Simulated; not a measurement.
# K4Cl3: one candidate of a structure search, part 3 of 4

Where does this trial cell of K4Cl3 go when cell and atoms are let free?

DFT PBE, scalar-relativistic, plane waves, PAW.

## 4. Full relaxation

The end of the coarse run is made exact in the group found at a tolerance of 0.06 Å and reduced to its primitive cell.

input.yaml

```yaml
crystal:
  lattice:
    - [7.8417626371, 0.0, 0.0]
    - [0.0, 7.8417626371, 0.0]
    - [0.0, 0.0, 10.4725507731]
  atoms:
    - { symbol: K, position: [0.0, 0.5, 0.7449789009] }
    - { symbol: K, position: [0.5, 0.0, 0.7449789009] }
    - { symbol: K, position: [0.0, 0.5, 0.2550210991] }
    - { symbol: K, position: [0.5, 0.0, 0.2550210991] }
    - { symbol: Cl, position: [0.5, 0.0, 0.0] }
    - { symbol: Cl, position: [0.0, 0.5, 0.0] }
    - { symbol: Cl, position: [0.5, 0.5, 0.0] }
basis:
  ecutwfc: 420
kpoints:
  mp_grid: { grid: [6, 6, 4] }
hamiltonian:
  xc: pbe
scf:
  occupations: { method: gaussian, width: 0.1 }
output:
  forces: true
  stress: true
  eigenvalues: true
relax:
  adjacent_minimum: "off"
  f_tol: 0.01
  max_steps: 80
  cell: { stress_tol: 0.05 }
```

Run with:

```bash
$ dft run input.yaml --threads 1 --pin off --max-ram 2560MiB --backend cpu --events-out ev --progress --plain --runs-dir out
```

Output:

```text
Warning: RAYON_NUM_THREADS=1 ignored (pool sized by the plan → 1); use --threads N
Engine: dft, x86_64-unknown-linux-gnu
Pseudopotentials: kind: paw
Pseudopotential: K, paw, valence charge 9, recommended cutoff 420 eV (normal), K.paw
Pseudopotential: Cl, paw, valence charge 7, recommended cutoff 420 eV (normal), Cl.paw
Functional definition: PBE
  parameter kappa = 0.804
  parameter beta = 0.06672455060314922
  exchange = pbe_x(kappa = kappa, mu = beta*pi^2/3)
  correlation = pbe_c(beta = beta)
Crystal: 7 atoms, lattice volume = 643.991 Å³
Basis set: ecut = 420 eV, 12571 PW (Γ), exchange–correlation on 108×108×144 points (8 copies of the dense FFT grid, shifted against one another)
Bands: 36, of which v1, the nominal top of the filled ones, is band 29 counted from 1 (28 counted from 0)
Symmetry: 16 space group operations
Space group: P4/mmm (ITA 123), of the structure as read, at distance tolerance 8.6e-5 Å
k-points: 30 of 144
Non-local potential: K, projectors of the file, l = 0: 3, l = 1: 2, l = 2: 2
Non-local potential: Cl, projectors of the file, l = 0: 2, l = 1: 2, l = 2: 2
PAW form: soft (Blöchl's): semilocal exchange-correlation on the pseudo side does not see the compensation charge
PAW one-centre angular grid: K, 110 points (default); XC on 64 Gauss nodes
PAW one-centre angular grid: Cl, 110 points (default); XC on 64 Gauss nodes
Initial density: superposition of atomic densities (neutral atoms: chi_scale 0, normalization atom), corrected by the library's trained network
Initial wavefunctions: pseudopotential atomic-orbital guess
Functional: x = pbe(κ = 0.804, μ = 0.2195149727645171), c = pbe(β = 0.06672455060314922)
SCF iter   1: F=—  HF=-9395.601162 eV  |F-HF|=—  |Δ(HF+E_count)|=         —  Δρ=1.17e-3  dr2=8.26e-2  ethr=1.77e-3  ⟨swp⟩=9.3  Hψ=4975  notcnv=0
preconditioner: auto → LDOS  [metal: Δε(μ)=0.054 eV  Ē_g=3.619 eV  σ=0.100 eV  W_gap=0.30  n_scr=66 (ndim 8)  ℏωp=6.4 eV  f_vac=0.444  D(μ)=2.79/eV (n_scr^D=6)  β→1.0]
SCF iter   2: F=—  HF=-9395.613830 eV  |F-HF|=—  |Δ(HF+E_count)|=   1.27e-2  Δρ=4.10e-3  dr2=4.71e-1  ethr=1.45e-4  ⟨swp⟩=2.0  Hψ=1853  notcnv=0  defer=68
SCF iter   3: F=—  HF=-9395.593905 eV  |F-HF|=—  |Δ(HF+E_count)|=   1.99e-2  Δρ=7.86e-4  dr2=2.79e-2  ethr=1.45e-4  ⟨swp⟩=2.0  Hψ=1225  notcnv=0  defer=68
SCF iter   4: F=—  HF=-9395.590797 eV  |F-HF|=—  |Δ(HF+E_count)|=   3.11e-3  Δρ=6.63e-4  dr2=1.10e-2  ethr=4.90e-5  ⟨swp⟩=1.9  Hψ=1251  notcnv=0  defer=67
SCF iter   5: F=—  HF=-9395.589544 eV  |F-HF|=—  |Δ(HF+E_count)|=   1.25e-3  Δρ=2.35e-4  dr2=1.68e-3  ethr=1.93e-5  ⟨swp⟩=1.0  Hψ=1066  notcnv=0  defer=66
SCF iter   6: F=—  HF=-9395.589419 eV  |F-HF|=—  |Δ(HF+E_count)|=   1.25e-4  Δρ=3.34e-5  dr2=1.92e-5  ethr=2.95e-6  ⟨swp⟩=1.1  Hψ=1169  notcnv=0  defer=66
SCF iter   7: F=—  HF=-9395.589464 eV  |F-HF|=—  |Δ(HF+E_count)|=   4.45e-5  Δρ=4.00e-5  dr2=4.83e-5  ethr=3.37e-8  ⟨swp⟩=2.5  Hψ=1777  notcnv=0  defer=66
SCF iter   8: F=—  HF=-9395.589461 eV  |F-HF|=—  |Δ(HF+E_count)|=   3.10e-6  Δρ=5.74e-6  dr2=9.27e-7  ethr=3.37e-8  ⟨swp⟩=2.0  Hψ=1090  notcnv=0  defer=66
SCF iter   9: F=—  HF=-9395.589461 eV  |F-HF|=—  |Δ(HF+E_count)|=   8.19e-8  Δρ=4.05e-6  dr2=4.00e-7  ethr=1.63e-9  ⟨swp⟩=3.0  Hψ=1686  notcnv=0  defer=66
SCF iter  10: F=—  HF=-9395.589461 eV  |F-HF|=—  |Δ(HF+E_count)|=   1.15e-8  Δρ=1.94e-6  dr2=1.01e-7  ethr=7.02e-10  ⟨swp⟩=1.5  Hψ=1027  notcnv=0  defer=66
SCF iter  11: F=-9395.589461 eV  HF=-9395.589461 eV  |F-HF|=5.16e-9  |Δ(HF+E_count)|=   2.71e-9  Δρ=6.40e-7  dr2=6.78e-9  ethr=1.75e-10  ⟨swp⟩=12.5  Hψ=4147  notcnv=0
SCF 1 converged in 11 iterations: F = -9395.589461 eV  dr2 = 6.78e-9
relax step   1: F+E_penalty+E_count = -9395.58946092 eV  Δ(F+E_penalty+E_count) = +0.000e0 eV  max|allowed force component| = 7.704e-3 eV/Å  Δτ_max = 0.0000 Å  P = +0.090 GPa  Ω = 643.991 Å³  (11 SCF iters, dr2 threshold 1.00e-7 eV, accepted)
Crystal: 7 atoms, lattice volume = 649.489 Å³
Basis set: ecut = 420 eV, 12699 PW (Γ), exchange–correlation on 108×108×144 points (8 copies of the dense FFT grid, shifted against one another)
Initial density: handed on by an earlier stage of this run
Initial wavefunctions: those handed on with the density
iter 1 solved again at ethr=1.44e-5 eV; its pass at ethr=3.10e-3 eV (dr2=8.19e-3 eV) is discarded
SCF iter   1: F=—  HF=-9395.593766 eV  |F-HF|=—  |Δ(HF+E_count)|=         —  Δρ=5.26e-4  dr2=8.18e-3  ethr=1.44e-5  ⟨swp⟩=2.0  Hψ=4923  notcnv=0
preconditioner: auto → LDOS  [metal: Δε(μ)=0.052 eV  Ē_g=3.464 eV  σ=0.100 eV  W_gap=0.28  n_scr=66 (ndim 8)  ℏωp=6.4 eV  f_vac=0.478  D(μ)=3.24/eV (n_scr^D=6)  β→1.0]
SCF iter   2: F=—  HF=-9395.593016 eV  |F-HF|=—  |Δ(HF+E_count)|=   7.50e-4  Δρ=3.88e-4  dr2=2.82e-3  ethr=1.43e-5  ⟨swp⟩=3.0  Hψ=1860  notcnv=0
SCF iter   3: F=—  HF=-9395.592719 eV  |F-HF|=—  |Δ(HF+E_count)|=   2.98e-4  Δρ=6.28e-5  dr2=1.19e-4  ethr=4.96e-6  ⟨swp⟩=2.1  Hψ=1782  notcnv=0
SCF iter   4: F=—  HF=-9395.592716 eV  |F-HF|=—  |Δ(HF+E_count)|=   2.63e-6  Δρ=8.44e-6  dr2=1.50e-6  ethr=2.09e-7  ⟨swp⟩=1.4  Hψ=1093  notcnv=0
SCF iter   5: F=—  HF=-9395.592732 eV  |F-HF|=—  |Δ(HF+E_count)|=   1.63e-5  Δρ=5.78e-6  dr2=4.44e-7  ethr=2.63e-9  ⟨swp⟩=2.0  Hψ=1948  notcnv=0
SCF iter   6: F=—  HF=-9395.592733 eV  |F-HF|=—  |Δ(HF+E_count)|=   3.91e-7  Δρ=2.31e-6  dr2=8.13e-8  ethr=7.80e-10  ⟨swp⟩=2.1  Hψ=1829  notcnv=0
SCF iter   7: F=-9395.592733 eV  HF=-9395.592733 eV  |F-HF|=1.02e-8  |Δ(HF+E_count)|=   2.43e-8  Δρ=1.12e-6  dr2=2.04e-8  ethr=5.57e-11  ⟨swp⟩=6.5  Hψ=4186  notcnv=0
the search or the solves at the SCF's close seem to have found levels that the self-consistency loop had missed (the run counts 1). By its estimate they hold under 1e-12 electrons; where the run keeps them, the occupations were computed again with them
SCF 2 converged in 7 iterations: F = -9395.592733 eV  dr2 = 2.04e-8
relax step   2: F+E_penalty+E_count = -9395.59273257 eV  Δ(F+E_penalty+E_count) = -3.272e-3 eV  max|allowed force component| = 8.101e-3 eV/Å  Δτ_max = 0.0030 Å  P = +0.084 GPa  Ω = 649.489 Å³  energy of the carried Pulay correction = -1.388e-5 eV  (7 SCF iters, dr2 threshold 3.18e-8 eV, accepted)
Crystal: 7 atoms, lattice volume = 721.658 Å³
Basis set: ecut = 420 eV, 14083 PW (Γ), exchange–correlation on 108×108×144 points (8 copies of the dense FFT grid, shifted against one another)
iter 1 solved again at ethr=3.18e-4 eV; its pass at ethr=3.10e-3 eV (dr2=1.81e-1 eV) is discarded
SCF iter   1: F=—  HF=-9395.667128 eV  |F-HF|=—  |Δ(HF+E_count)|=         —  Δρ=2.83e-3  dr2=1.90e-1  ethr=3.18e-4  ⟨swp⟩=1.1  Hψ=5293  notcnv=0
preconditioner: auto → LDOS  [metal: Δε(μ)=0.048 eV  Ē_g=3.728 eV  σ=0.100 eV  W_gap=0.26  n_scr=66 (ndim 8)  ℏωp=6.0 eV  f_vac=0.525  D(μ)=3.07/eV (n_scr^D=6)  β→1.0]
SCF iter   2: F=—  HF=-9395.874143 eV  |F-HF|=—  |Δ(HF+E_count)|=   2.07e-1  Δρ=1.50e-2  dr2=7.04e0  ethr=3.18e-4  ⟨swp⟩=3.2  Hψ=2331  notcnv=0  recentre
SCF iter   3: F=—  HF=-9395.648011 eV  |F-HF|=—  |Δ(HF+E_count)|=   2.26e-1  Δρ=2.07e-3  dr2=1.20e-1  ethr=3.18e-4  ⟨swp⟩=2.7  Hψ=2271  notcnv=0  defer=51
SCF iter   4: F=—  HF=-9395.623149 eV  |F-HF|=—  |Δ(HF+E_count)|=   2.49e-2  Δρ=1.04e-3  dr2=3.82e-2  ethr=2.11e-4  ⟨swp⟩=2.1  Hψ=1315  notcnv=0  defer=51
SCF iter   5: F=—  HF=-9395.617224 eV  |F-HF|=—  |Δ(HF+E_count)|=   5.93e-3  Δρ=7.32e-4  dr2=1.90e-2  ethr=6.71e-5  ⟨swp⟩=1.0  Hψ=1158  notcnv=0  defer=51
SCF iter   6: F=—  HF=-9395.614769 eV  |F-HF|=—  |Δ(HF+E_count)|=   2.45e-3  Δρ=4.99e-4  dr2=9.37e-3  ethr=3.33e-5  ⟨swp⟩=1.0  Hψ=1036  notcnv=0  defer=51
SCF iter   7: F=—  HF=-9395.613322 eV  |F-HF|=—  |Δ(HF+E_count)|=   1.45e-3  Δρ=2.86e-4  dr2=3.04e-3  ethr=1.64e-5  ⟨swp⟩=1.0  Hψ=1027  notcnv=0  defer=51
SCF iter   8: F=—  HF=-9395.612877 eV  |F-HF|=—  |Δ(HF+E_count)|=   4.45e-4  Δρ=7.99e-5  dr2=1.90e-4  ethr=5.33e-6  ⟨swp⟩=2.0  Hψ=1130  notcnv=0  defer=51
SCF iter   9: F=—  HF=-9395.612859 eV  |F-HF|=—  |Δ(HF+E_count)|=   1.76e-5  Δρ=8.02e-6  dr2=1.64e-6  ethr=3.34e-7  ⟨swp⟩=1.7  Hψ=1238  notcnv=0  defer=51
SCF iter  10: F=—  HF=-9395.612851 eV  |F-HF|=—  |Δ(HF+E_count)|=   8.50e-6  Δρ=9.68e-6  dr2=2.51e-6  ethr=2.87e-9  ⟨swp⟩=2.0  Hψ=1883  notcnv=0  defer=51
SCF iter  11: F=—  HF=-9395.612851 eV  |F-HF|=—  |Δ(HF+E_count)|=   1.48e-8  Δρ=4.73e-6  dr2=6.41e-7  ethr=2.87e-9  ⟨swp⟩=2.4  Hψ=1693  notcnv=0  defer=51
SCF iter  12: F=-9395.612851 eV  HF=-9395.612851 eV  |F-HF|=7.49e-10  |Δ(HF+E_count)|=   5.40e-8  Δρ=1.29e-6  dr2=2.04e-8  ethr=4.74e-11  ⟨swp⟩=11.1  Hψ=5142  notcnv=0
SCF 3 converged in 12 iterations: F = -9395.612851 eV  dr2 = 2.04e-8
relax step   3: F+E_penalty+E_count = -9395.61285094 eV  Δ(F+E_penalty+E_count) = -2.012e-2 eV  max|allowed force component| = 5.349e-2 eV/Å  Δτ_max = 0.0212 Å  P = -0.032 GPa  Ω = 721.658 Å³  energy of the carried Pulay correction = -1.851e-4 eV  (12 SCF iters, dr2 threshold 2.70e-8 eV, accepted)
[... 18 lines left out ...]
relax step   4: F+E_penalty+E_count = -9395.58371756 eV  Δ(F+E_penalty+E_count) = +2.913e-2 eV  max|allowed force component| = 2.879e-1 eV/Å  Δτ_max = 0.0728 Å  P = +0.168 GPa  Ω = 756.491 Å³  energy of the carried Pulay correction = -2.608e-4 eV  (11 SCF iters, dr2 threshold 1.79e-7 eV, rejected (line search))
[... 20 lines left out ...]
relax step   5: F+E_penalty+E_count = -9395.61429560 eV  Δ(F+E_penalty+E_count) = -1.445e-3 eV  max|allowed force component| = 3.549e-3 eV/Å  Δτ_max = 0.0061 Å  P = +0.006 GPa  Ω = 724.822 Å³  energy of the carried Pulay correction = -1.912e-4 eV  (13 SCF iters, accepted)
[... 14 lines left out ...]
relax step   6: F+E_penalty+E_count = -9395.61436969 eV  Δ(F+E_penalty+E_count) = -7.409e-5 eV  max|allowed force component| = 9.428e-4 eV/Å  Δτ_max = 0.0012 Å  P = +0.001 GPa  Ω = 729.435 Å³  energy of the carried Pulay correction = -2.014e-4 eV  (9 SCF iters, accepted)
Basis set: ecut = 420 eV, 14267 PW (Γ), exchange–correlation on 120×120×144 points (8 copies of the dense FFT grid, shifted against one another)
Initial wavefunctions: pseudopotential atomic-orbital guess (no wavefunctions were taken with the density)
iter 1 solved again at ethr=3.56e-7 eV; its pass at ethr=3.10e-3 eV (dr2=2.03e-4 eV) is discarded
SCF iter   1: F=—  HF=-9395.614509 eV  |F-HF|=—  |Δ(HF+E_count)|=         —  Δρ=3.19e-5  dr2=8.59e-7  ethr=3.56e-7  ⟨swp⟩=3.6  Hψ=8048  notcnv=0
preconditioner: auto → LDOS  [metal: Δε(μ)=0.049 eV  Ē_g=3.420 eV  σ=0.100 eV  W_gap=0.27  n_scr=66 (ndim 8)  ℏωp=6.0 eV  f_vac=0.522  D(μ)=3.44/eV (n_scr^D=6)  β→1.0]
SCF iter   2: F=—  HF=-9395.614885 eV  |F-HF|=—  |Δ(HF+E_count)|=   3.76e-4  Δρ=4.50e-6  dr2=1.56e-7  ethr=1.51e-9  ⟨swp⟩=3.3  Hψ=2189  notcnv=0
SCF iter   3: F=—  HF=-9395.614885 eV  |F-HF|=—  |Δ(HF+E_count)|=   7.02e-9  Δρ=2.03e-6  dr2=3.16e-8  ethr=2.73e-10  ⟨swp⟩=2.0  Hψ=1824  notcnv=0
SCF iter   4: F=—  HF=-9395.614885 eV  |F-HF|=—  |Δ(HF+E_count)|=   4.51e-8  Δρ=3.73e-7  dr2=1.23e-9  ethr=5.54e-11  ⟨swp⟩=2.0  Hψ=1798  notcnv=0
SCF iter   5: F=—  HF=-9395.614885 eV  |F-HF|=—  |Δ(HF+E_count)|=   3.65e-9  Δρ=1.33e-7  dr2=2.88e-10  ethr=2.16e-12  ⟨swp⟩=2.0  Hψ=1468  notcnv=0
SCF iter   6: F=-9395.614885 eV  HF=-9395.614885 eV  |F-HF|=4.91e-11  |Δ(HF+E_count)|=  3.04e-10  Δρ=4.68e-8  dr2=5.46e-11  ethr=1.00e-12  ⟨swp⟩=9.5  Hψ=4609  notcnv=0
SCF 7 converged in 6 iterations: F = -9395.614885 eV  dr2 = 5.46e-11
relax step   7: F+E_penalty+E_count = -9395.61488486 eV  Δ(F+E_penalty+E_count) = -5.152e-4 eV  max|allowed force component| = 8.769e-4 eV/Å  Δτ_max = 0.0000 Å  P = +0.002 GPa  Ω = 729.435 Å³  stress off target by 3.04e-3 GPa  SCF on the basis re-selected at this cell (its energy is not comparable with the rows above)  (6 SCF iters)
basis re-selected at this cell: Δ(F+E_penalty+E_count) = -5.152e-4 eV, ΔP = +0.002 GPa vs the last step (what re-selecting the basis moved, of the pressure what is left beyond the Pulay correction that the steps carried, after the strain that the cell walked since its last selection, with what the two solves' SCF thresholds leave and, on support functions, any second-order correction that the steps lacked; it is no measure of the basis error at this ecutwfc). The dense FFT grid was sized anew with the basis: this SCF ran on 60×60×72 points, the steps before it on 54×54×72, so part of this shift can come from that change (see relax.cell in the input reference). This SCF's stress stands 3.04e-3 GPa from its target on what of the cell is left free (relax.cell.stress_tol is 5.00e-2 GPa) and its largest allowed force component is 8.77e-4 eV/Å (relax.f_tol is 1.00e-2 eV/Å): within both
SCF converged after 6 iterations
Free energy (F): -9395.614885 eV
Harris-Foulkes:  -9395.614885 eV  (|F-HF|=4.91e-11)
Internal energy: -9395.597679 eV  (E = F + TS)
E sigma→0 (E₀):  -9395.606282 eV
Entropy (-TS):   -0.017205 eV (-2.458 meV/atom)
Fermi energy:    -0.768814 eV
--- Per-component energies (eV) ---
  E_band       = -773.854238
  E_kinetic    = 1496.362644
  E_local      = -5674.314522  (includes V_loc(G=0)·N_el)
  E_nonlocal   = 136.107267
  E_hartree    = 2198.117976
  E_xc         = -859.724015
  E_vxc        = -1022.366813  (∫ρ·V_xc dr)
  E_paw        = -5105.061628  (= ΣΔE_a)
  E_vpaw       = -105.879050  (= ΣTr[D̂ρ^β])
  E_aug_tail   = 0.000257  (compensation charges beyond the density's cutoff)
  E_ewald      = -1587.085658
  E_smearing   = -0.017205  (= −TS)
  E_closure    = 0.000000  (closes the sum)
  Σ components = -9395.614885   (vs F -9395.614885, Δ=0.00e0)
--- Forces (eV/Å), atoms counted from 1 ---
  atom   1  K     -0.00000000     0.00000000    -0.00087690
  atom   2  K      0.00000000     0.00000000    -0.00087690
  atom   3  K      0.00000000    -0.00000000     0.00087690
  atom   4  K     -0.00000000    -0.00000000     0.00087690
  atom   5  Cl     0.00000000    -0.00000000     0.00000000
  atom   6  Cl     0.00000000     0.00000000     0.00000000
  atom   7  Cl     0.00000000     0.00000000     0.00000000
  max |Σ_I F_I| component: 1.52e-18 eV/Å
--- Stress (GPa, compression-positive) ---
        0.003039       0.000000       0.000000
        0.000000       0.003039       0.000000
        0.000000       0.000000       0.000880
  P = ⅓ Tr σ = 0.0023 GPa (0.023 kbar)
--- Band table (eV; the first three rows and the last of 30) ---
  k-point 0: bands = ["-32.5361", "-32.5361", "-32.5354", "-32.5354", "-16.2865", "-16.2856", "-16.0764", "-16.0764", "-16.0749", "-16.0749", "-16.0358", "-16.0358", "-16.0344", "-16.0344", "-16.0029", "-16.0025", "-14.3347", "-14.3321", "-12.7524", "-3.4540", "-3.4307", "-3.0033", "-3.0033", "-2.8443", "-2.8443", "-1.2913", "-1.1657", "-0.9522", "-0.9522", "0.5292", "0.6586", "1.0045", "1.0045", "1.4573", "1.8347", "2.6037"]
  k-point 1: bands = ["-32.5361", "-32.5360", "-32.5355", "-32.5354", "-16.2844", "-16.2835", "-16.0762", "-16.0762", "-16.0751", "-16.0751", "-16.0356", "-16.0356", "-16.0346", "-16.0346", "-16.0056", "-16.0052", "-14.3339", "-14.3313", "-12.7524", "-3.4654", "-3.4381", "-3.0032", "-3.0032", "-2.8443", "-2.8443", "-1.3238", "-1.0746", "-0.9519", "-0.9519", "0.5010", "0.5876", "1.0035", "1.0035", "1.5069", "2.0588", "2.6328"]
  k-point 2: bands = ["-32.5360", "-32.5359", "-32.5355", "-32.5355", "-16.2823", "-16.2815", "-16.0759", "-16.0759", "-16.0754", "-16.0754", "-16.0353", "-16.0353", "-16.0349", "-16.0349", "-16.0083", "-16.0079", "-14.3330", "-14.3304", "-12.7524", "-3.4766", "-3.4455", "-3.0032", "-3.0032", "-2.8442", "-2.8442", "-1.3409", "-0.9925", "-0.9515", "-0.9515", "0.3622", "0.6501", "1.0025", "1.0025", "1.5550", "2.3175", "2.5926"]
  k-point 29: bands = ["-32.5360", "-32.5360", "-32.5355", "-32.5355", "-16.2819", "-16.2819", "-16.0771", "-16.0766", "-16.0747", "-16.0741", "-16.0366", "-16.0361", "-16.0342", "-16.0337", "-16.0081", "-16.0081", "-14.3314", "-14.3314", "-12.7540", "-3.4578", "-3.4578", "-3.0398", "-2.9473", "-2.8267", "-2.7632", "-1.2948", "-1.0898", "-1.0898", "-0.2256", "-0.2256", "0.0867", "0.4621", "1.3780", "1.3780", "1.6117", "2.0962"]
--- Relaxed structure (6 steps of the walk, 5 accepted, 1 SCFs on fresh bases) ---
  F+E_penalty+E_count = -9395.61488486 eV   max|allowed force component| = 8.769e-4 eV/Å   (the final SCF, on the basis selected at the relaxed cell)
  cell:  # Å, volume = 729.4345 Å³
    - [8.27704407160813, -1.0138059300846183e-33, -9.912614134724683e-34]
    - [1.7844077421705007e-33, 8.27704407160813, -1.3499194864199502e-33]
    - [-1.4405943722491977e-33, -1.802796260912854e-33, 10.647208789616538]
  atoms:
    - { symbol: K, position: [6.811588073034975e-35, 0.5, 0.7479813191408525] }
    - { symbol: K, position: [0.5, 1.3401221106378281e-36, 0.7479813191408525] }
    - { symbol: K, position: [4.509090985398462e-35, 0.5, 0.2520186808591473] }
    - { symbol: K, position: [0.5, 1.1482478039693137e-36, 0.2520186808591473] }
    - { symbol: Cl, position: [0.5, 1.573968921890051e-36, -4.732708292268344e-20] }
    - { symbol: Cl, position: [1.312580182006558e-34, 0.5, -4.732708292268344e-20] }
    - { symbol: Cl, position: [0.5, 0.5, -4.732708292268344e-20] }
```

Run time: 5.9 min. Hardware: 1 thread of Intel Xeon Platinum 8259CL at 2.50GHz (Skylake/Cascade Lake), shared host; peak memory 1.1 GiB.

The steps of the relaxation:

| step | E - E(step 1) (eV/cell) | largest force component (eV/Å) | pressure (GPa) | volume (Å³) |
| --- | --- | --- | --- | --- |
| 1 | 0.0000 | 0.0077 | 0.09 | 643.99 |
| 2 | -0.0033 | 0.0081 | 0.08 | 649.49 |
| 3 | -0.0234 | 0.0535 | -0.03 | 721.66 |
| 4 | 0.0057 | 0.2879 | 0.17 | 756.49 |
| 5 | -0.0248 | 0.0035 | 0.01 | 724.82 |
| 6 | -0.0249 | 0.0009 | 0.00 | 729.43 |
| 7 | -0.0254 | 0.0009 | 0.00 | 729.43 |

Step 1 is the start. Step 7 repeats the geometry before it on a plane-wave basis chosen anew for that cell, so its energy need not be comparable with the rows above. Step 4 was tried and not accepted.

|  | before | after | change |
| --- | --- | --- | --- |
| a (Å) | 7.842 | 8.277 | +5.6 % |
| b (Å) | 7.842 | 8.277 | +5.6 % |
| c (Å) | 10.473 | 10.647 | +1.7 % |
| volume (Å³/atom) | 92.00 | 104.20 | +13.3 % |
| shortest distance (Å) | 2.671 | 2.683 | +0.5 % |
| space group (0.01 Å) | P4/mmm | P4/mmm | same |

Forces and stress were held to the start's 16 operations: a distortion of lower symmetry was not tested.

(Continued in part 4 of 4.)
